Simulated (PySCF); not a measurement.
# One shape, several levels: doublet [CSe2]−

Aim: a comparison of 6 runs (UHF/3-21G, UBHLYP/aug-cc-pVDZ, UPBE/aug-cc-pVDZ, UPBE0/aug-cc-pVDZ, UTPSS/aug-cc-pVDZ, UCCSD(T)/aug-cc-pVDZ) of doublet [CSe2]−. Input form: a Python script.

The results are computed with PySCF 2.14.0.

3 further runs of the same task are left out: 3 set aside as unsound or not needed.

**1. The structure to begin with**

The species is [CSe2]− (3 atoms), meant as a doublet with charge -1. SMILES of the parent species: `[Se]=C=[Se]`. Geometry: a GFN2-xTB relaxation, a rough one for these elements and not checked as a minimum. That shape belongs to the parent species and isn't relaxed for this state.

Bond lengths: Se1–C2 1.682 Å, C2–Se3 1.682 Å. Angles: Se1–C2–Se3 180.0°.

**2. A single-point energy at UHF/3-21G (run 1)**

File geometry.xyz:

```xyz
3

Se    -1.260920     0.947530    -0.584010
C      0.000150     0.000280     0.000100
Se     1.260770    -0.947810     0.583910
```

File input.py:

```python
from pyscf import gto

system = gto.M(
    atom='geometry.xyz',
    spin=1,
    charge=-1,
    max_memory=1860,
    basis='3-21g',
    verbose=3,
)

calc0 = system.UHF()
calc0.conv_tol = 1e-10
calc0.kernel()
if not calc0.converged:
    calc0 = calc0.newton().run(calc0.mo_coeff, calc0.mo_occ)

e_final = calc0.e_tot
print(f'total energy: {e_final:.8f} hartree')
```

Run with:

```console
OMP_NUM_THREADS=1 python input.py
```

The program printed:

```text
converged SCF energy = -4814.58313173883  <S^2> = 0.77422851  2S+1 = 2.0240835
total energy: -4814.58313174 hartree
```

Wall time 1.1 s (1 thread of Arm Neoverse V1, shared host); peak memory 0.12 GiB.

**3. A single-point energy at UBHLYP/aug-cc-pVDZ (run 2)**

File run.py:

```python
from pyscf import gto, dft

mol = gto.M(
    atom=[
    ('Se', (-1.260920, 0.947530, -0.584010)),
    ('C', (0.000150, 0.000280, 0.000100)),
    ('Se', (1.260770, -0.947810, 0.583910)),
],
    spin=1,
    verbose=3,
    max_memory=1860,
    basis='aug-cc-pvdz',
    charge=-1,
)

ks = dft.UKS(mol)
ks.xc = 'bhandhlyp'
ks.grids.level = 5
ks.conv_tol = 1e-10
ks.kernel()
if not ks.converged:
    ks = ks.newton().run(ks.mo_coeff, ks.mo_occ)

etot = ks.e_tot
print(f'total energy: {etot:.8f} hartree')
```

Run with:

```console
OMP_NUM_THREADS=1 python run.py
```

The program printed:

```text
WARN: HOMO -0.0912507910794238 >= LUMO -0.0912507910794237

converged SCF energy = -4841.10864397003  <S^2> = 0.76186604  2S+1 = 2.011831
total energy: -4841.10864397 hartree
```

Wall time 29 s (1 thread of Arm Neoverse V1, shared host); peak memory 0.51 GiB.

Runs 3 to 5 aren't shown in full; the table further down has their settings and results.

**4. A single-point energy at UCCSD(T)/aug-cc-pVDZ (run 6)**

File run.py:

```python
from pyscf import gto, scf, cc

mol = gto.M(
    atom='''
Se    -1.260920     0.947530    -0.584010
C      0.000150     0.000280     0.000100
Se     1.260770    -0.947810     0.583910
''',
    verbose=3,
    charge=-1,
    basis='aug-cc-pvdz',
    spin=1,
    max_memory=1860,
)

mf = scf.UHF(mol)
mf.conv_tol = 1e-10
mf.kernel()
if not mf.converged:
    mf = mf.newton().run(mf.mo_coeff, mf.mo_occ)

mycc = cc.CCSD(mf, frozen=19)
mycc.kernel()
e_t = mycc.ccsd_t()
e_final = mycc.e_tot + e_t
print('E(%s) = %.9f' % ('CCSD(T)', e_final))
```

Run with:

```console
OMP_NUM_THREADS=1 python run.py
```

The program printed:

```text
converged SCF energy = -4837.4854578464  <S^2> = 0.78538541  2S+1 = 2.0350778
E(UCCSD) = -4837.904384763105  E_corr = -0.4189269167032553
UCCSD(T) correction = -0.0213794173932731
E(CCSD(T)) = -4837.925764180
```

It took 6.2 min on 1 thread of Arm Neoverse V1, shared host; peak memory 1.4 GiB.

**5. The series**

| run | level | integration grid | frozen core orbitals | energy (Eh) | HOMO energy (eV) | LUMO energy (eV) | ⟨S²⟩ | wall time |
| --- | --- | --- | --- | --- | --- | --- | --- | --- |
| 1 | UHF/3-21G | – | – | -4814.583132 | -0.65 | 7.50 | 0.774 | 1.1 s |
| 2 | UBHLYP/aug-cc-pVDZ | 5 | – | -4841.108644 | 0.30 | 3.83 | 0.762 | 29 s |
| 3 | UPBE/aug-cc-pVDZ | 5 | – | -4840.402369 | 2.13 | 2.27 | 0.754 | 27 s |
| 4 | UPBE0/aug-cc-pVDZ | 5 | – | -4840.549834 | 1.22 | 3.03 | 0.758 | 29 s |
| 5 | UTPSS/aug-cc-pVDZ | 5 | – | -4841.039333 | 2.12 | 2.41 | 0.755 | 55 s |
| 6 | UCCSD(T)/aug-cc-pVDZ | – | 19 | -4837.925764 | -1.41 | 4.82 | 0.785 | 6.2 min |

**6. What came out**

```
                                                         quantity           value
                                              run 6: total energy  -4837.92576 Eh
run 6: HOMO energy (Hartree–Fock orbitals) (highest over α and β)        -1.41 eV
 run 6: LUMO energy (Hartree–Fock orbitals) (lowest over α and β)         4.82 eV
              run 6: correlation energy (19 core orbitals frozen)      -440.3 mEh
                                            run 6: (T) correction      -21.38 mEh
                         run 6: ⟨S²⟩ of the reference determinant           0.785
                                             run 6: T1 diagnostic           0.020
```

**Reading.** Totals of different functionals can't be ranked against each other. In runs 2, 3, 4, 5 the HOMO lies above zero, so the outermost electron may be held by the basis alone. All runs together took 8.5 min, the longest 6.2 min.
